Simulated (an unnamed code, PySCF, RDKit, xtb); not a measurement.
# Isomers of HfBr2Cl2, a sample narrowed down, part 2 of 2

Which of a sample of isomers of HfBr2Cl2 is the most stable in the gas at 298.15 K, and what are its properties? The sample is small against all isomers, and the most stable one of this formula need not be in it. One structure proposed beforehand is put among the starts (marked given), to see whether the search confirms or beats it.

xtb, the unnamed code and PySCF; isolated molecules. The steps go on from the part before.

**13. Density, orbitals and dipole (PBE0/def2-TZVPD)**

Input file input.yaml:

```yaml
basis:
  gaussian: {orbitals: def2-TZVPD}
crystal:
  periodic: [false, false, false]
  atoms:
    - symbol: Br
      position_ang: [-0.651791, -0.350365, 2.326468]
    - symbol: Br
      position_ang: [0.395739, 2.360941, -0.465396]
    - symbol: Cl
      position_ang: [-1.682126, -0.817863, -1.423125]
    - symbol: Cl
      position_ang: [1.974274, -1.223376, -0.445023]
    - symbol: Hf
      position_ang: [0.013804, -0.043036, -0.034324]
hamiltonian: {xc: {name: PBE0}}
output: {forces: true, orbitals: {seedname: orbitals}}
```

Run with:

```console
dft run input.yaml --threads 2 --pin off --max-ram 6090MiB --events-out events.jsonl --progress --plain --runs-dir runs
```

Output (excerpt; [...] marks lines left out):

```text
Warning: RAYON_NUM_THREADS=2 ignored (pool sized by the plan → 2); use --threads N
Functional definition: PBE0
  name "PBE0"
[...]
1999 factors; their error is unknown
[...]
mean field -166429.74242322 eV, -6116.1802239223 hartree, gradient 1.2e-5 eV, S^2 0.000000; 0 other end points of the search recorded, 0 dependent functions left out
[...]
reference -166429.74248366 eV, -6116.1802261432 hartree; 58, 58 occupied and 191, 191 virtual orbitals, 1999 factors
Total energy: -166429.74248366 eV, -6116.1802261432 hartree
Atom 0 at    -0.651791    -0.350365     2.326468 Å, force    -0.002552    -0.008799     0.005864 eV/Å
Atom 1 at     0.395739     2.360941    -0.465396 Å, force     0.002982     0.005523    -0.008884 eV/Å
Atom 2 at    -1.682126    -0.817863    -1.423125 Å, force     0.101246     0.034821     0.071804 eV/Å
Atom 3 at     1.974274    -1.223376    -0.445023 Å, force    -0.113948     0.058705     0.014257 eV/Å
Atom 4 at     0.013804    -0.043036    -0.034324 Å, force     0.012272    -0.090249    -0.083041 eV/Å
Dipole moment:    -0.003105     0.022905     0.021079 e Å
```

It took 19 s on 2 threads of Arm Neoverse V2, shared host; peak memory 1.3 GiB.

**14. Electronic excitations (TD-PBE0/def2-SVPD)**

An in-house driver calls PySCF's response routines at TD-PBE0/def2-SVPD; it has no typed input.

Output:

```text
coarse grid: 36136 points
cycle   1  E = -6114.9717749122  dE = -1.433e+01  |g| = 9.799e-01  |ddm| = 7.770e+00
cycle   2  E = -6114.6284935858  dE =  3.433e-01  |g| = 1.332e+00  |ddm| = 2.576e+00
cycle   3  E = -6115.2381323105  dE = -6.096e-01  |g| = 1.343e-01  |ddm| = 1.615e+00
cycle   4  E = -6115.2419813873  dE = -3.849e-03  |g| = 5.830e-02  |ddm| = 2.498e-01
cycle   5  E = -6115.2429152105  dE = -9.338e-04  |g| = 2.082e-02  |ddm| = 1.066e-01
cycle   6  E = -6115.2430284735  dE = -1.133e-04  |g| = 3.515e-03  |ddm| = 2.891e-02
cycle   7  E = -6115.2430311927  dE = -2.719e-06  |g| = 6.229e-04  |ddm| = 2.959e-03
final grid: 65016 points
cycle   8  E = -6115.2429154150  dE =  1.655e-07  |g| = 1.125e-03  |ddm| = 2.326e-03
cycle   9  E = -6115.2429141222  dE =  1.293e-06  |g| = 2.339e-03  |ddm| = 3.786e-03
cycle  10  E = -6115.2429157940  dE = -1.672e-06  |g| = 1.211e-04  |ddm| = 2.596e-03
cycle  11  E = -6115.2429157991  dE = -5.070e-09  |g| = 1.702e-05  |ddm| = 1.846e-04
cycle  12  E = -6115.2429157991  dE = -1.819e-12  |g| = 4.433e-06  |ddm| = 1.864e-05
converged SCF energy = -6115.2429157991

Static polarisability (au): isotropic 110.441, principal 104.391 109.945 116.986

Singlet excitations
state   eV       nm        f      main configurations
  1   5.2470    236.3   0.00214   H->L+1 0.95
  2   5.3505    231.7   0.00000   H-1->L 0.98
  3   5.3524    231.6   0.01376   H->L 0.69, H-2->L+1 0.29
  4   5.4952    225.6   0.00877   H-2->L 0.92
  5   5.5635    222.9   0.02352   H-1->L+1 0.82, H-3->L 0.13
  6   5.7349    216.2   0.05896   H-2->L+1 0.61, H->L 0.21
  7   5.8310    212.6   0.00000   H-3->L+1 0.77, H->L+4 0.21
  8   6.0438    205.1   0.00308   H-3->L 0.59, H->L+2 0.28

Triplet excitations (Tamm-Dancoff, eV): 4.9470 5.1100 5.1108
```

The roots found:

```tsv
excited state	energy (eV)	strength
1	5.247	0.0021
2	5.351	0.0000
3	5.352	0.0138
4	5.495	0.0088
5	5.564	0.0235
6	5.735	0.0590
7	5.831	0.0000
8	6.044	0.0031
```

**15. The cation at the same geometry (PBE0/def2-TZVPD)**

Input file input.yaml:

```yaml
crystal:
  periodic: [false, false, false]
  atoms:
    - {symbol: Br, position_ang: [-0.651791, -0.350365, 2.326468]}
    - {symbol: Br, position_ang: [0.395739, 2.360941, -0.465396]}
    - {symbol: Cl, position_ang: [-1.682126, -0.817863, -1.423125]}
    - {symbol: Cl, position_ang: [1.974274, -1.223376, -0.445023]}
    - {symbol: Hf, position_ang: [0.013804, -0.043036, -0.034324]}
basis:
  gaussian:
    orbitals: def2-TZVPD
total_charge: 1
magnetization:
  spin_polarized: true
  initial_magnetization: 1
hamiltonian:
  xc: pbe0
```

Run with:

```console
dft run input.yaml --threads 2 --pin off --max-ram 6090MiB --events-out events.jsonl --progress --plain --runs-dir runs
```

Output (excerpt; [...] marks lines left out):

```text
Warning: RAYON_NUM_THREADS=2 ignored (pool sized by the plan → 2); use --threads N
[... 2 set-up lines as earlier in the session ...]
[...]
1999 factors; their error is unknown
[...]
mean field -166418.90187387 eV, -6115.7818410816 hartree, gradient 9.1e-6 eV, S^2 0.763068; 9 other end points of the search recorded, 0 dependent functions left out
reference -166418.90192811 eV, -6115.7818430749 hartree; 58, 57 occupied and 191, 192 virtual orbitals, 1999 factors
Total energy: -166418.90192811 eV, -6115.7818430749 hartree
```

Wall time 3.8 min (2 threads of Arm Neoverse V2, shared host); peak memory 2.4 GiB.

Difference from the parent: 10.84 eV.

**16. The anion at the same geometry (PBE0/def2-TZVPD)**

input.yaml: that of step 15 with these lines changed.

```diff
@@ -11,3 +11,3 @@
     orbitals: def2-TZVPD
-total_charge: 1
+total_charge: -1
 magnetization:
@@ -16,2 +16,4 @@
 hamiltonian:
-  xc: pbe0
+  xc: {name: PBE0}
+scf:
+  lower_state_search: off
```

Run with:

```console
dft run input.yaml --threads 2 --pin off --max-ram 6090MiB --events-out events.jsonl --progress --plain --runs-dir runs
```

Output (excerpt; [...] marks lines left out):

```text
Warning: RAYON_NUM_THREADS=2 ignored (pool sized by the plan → 2); use --threads N
[... 2 set-up lines as earlier in the session ...]
[...]
1999 factors; their error is unknown
[...]
mean field -166430.53175055 eV, -6116.2092311666 hartree, gradient 4.2e-6 eV, S^2 0.752546; 0 other end points of the search recorded, 0 dependent functions left out
reference -166430.53180419 eV, -6116.2092331377 hartree; 59, 58 occupied and 190, 191 virtual orbitals, 1999 factors
Total energy: -166430.53180419 eV, -6116.2092331377 hartree
Checks for a lower state left out: stability, starts, cluster_reference, orbital_swaps, neighbouring_geometries, increment
```

It took 21 s on 2 threads of Arm Neoverse V2, shared host; peak memory 1.4 GiB.

Parent less the species with the added electron: 0.79 eV.

**17. The triplet at the same geometry (PBE0/def2-TZVPD)**

Input file input.yaml:

```yaml
crystal:
  periodic: [false, false, false]
  atoms:
    - symbol: Br
      position_ang: [-0.651791, -0.350365, 2.326468]
    - symbol: Br
      position_ang: [0.395739, 2.360941, -0.465396]
    - symbol: Cl
      position_ang: [-1.682126, -0.817863, -1.423125]
    - symbol: Cl
      position_ang: [1.974274, -1.223376, -0.445023]
    - symbol: Hf
      position_ang: [0.013804, -0.043036, -0.034324]
basis:
  gaussian: {orbitals: def2-TZVPD}
magnetization: {spin_polarized: true, initial_magnetization: 2}
hamiltonian: {xc: pbe0}
```

Run with:

```console
dft run input.yaml --threads 2 --pin off --max-ram 6090MiB --events-out events.jsonl --progress --plain --runs-dir runs
```

Output (excerpt; [...] marks lines left out):

```text
Warning: RAYON_NUM_THREADS=2 ignored (pool sized by the plan → 2); use --threads N
[... 2 set-up lines as earlier in the session ...]
[...]
1999 factors; their error is unknown
[...]
mean field -166424.63311602 eV, -6115.9924603457 hartree, gradient 6.4e-6 eV, S^2 2.005429; 9 other end points of the search recorded, 0 dependent functions left out
reference -166424.63318233 eV, -6115.9924627826 hartree; 59, 57 occupied and 190, 192 virtual orbitals, 1999 factors
Total energy: -166424.63318233 eV, -6115.9924627826 hartree
```

It took 4.4 min on 2 threads of Arm Neoverse V2, shared host; peak memory 2.5 GiB.

It lies 5.11 eV above the singlet.

**18. Outcome**

This closing draws on all 2 parts.

| quantity | value |
| --- | --- |
| lowest structure found | [Cl][Hf]([Cl])([Br])[Br], singlet |
| next finalist | [Cl][Hf]([Cl])([Br])[Br] ‡, triplet, 89.3 kcal/mol higher in G |
| share at equilibrium, among the finalists | 100.0 % |
| funnel | 8 starts, 3 minima at GFN2-xTB, 3 screening runs, 3 relaxed, 2 ranked |
| dipole moment (PBE0/def2-TZVPD) | 0.15 D |
| HOMO energy (PBE0/def2-TZVPD) | -9.04 eV |
| LUMO energy (PBE0/def2-TZVPD) | -2.36 eV |
| HOMO–LUMO gap (PBE0/def2-TZVPD) | 6.68 eV |
| lowest excitation (TD-PBE0/def2-SVPD) | 5.25 eV (f = 0.002) |
| lowest triplet excitation, same level, Tamm-Dancoff | 4.95 eV |
| vertical ionisation energy | 10.84 eV |
| vertical electron affinity | 0.79 eV |
| vertical triplet less singlet | +5.11 eV |

**Reading.** The lowest structure found is `[Cl][Hf]([Cl])([Br])[Br]`. Spin-orbit coupling, which matters for elements this heavy, is left out. The structure proposed beforehand is the winner. Lowest found is not proven lowest: the search is finite, and each finalist counts with one conformer. Only 1 drawn pattern was tried, so whole families of isomers are missing, and the result ranks this sample alone.

‡ marks the bonded skeleton alone, with all bonds drawn single: no Lewis structure was assigned that passes a check against the bond lengths.
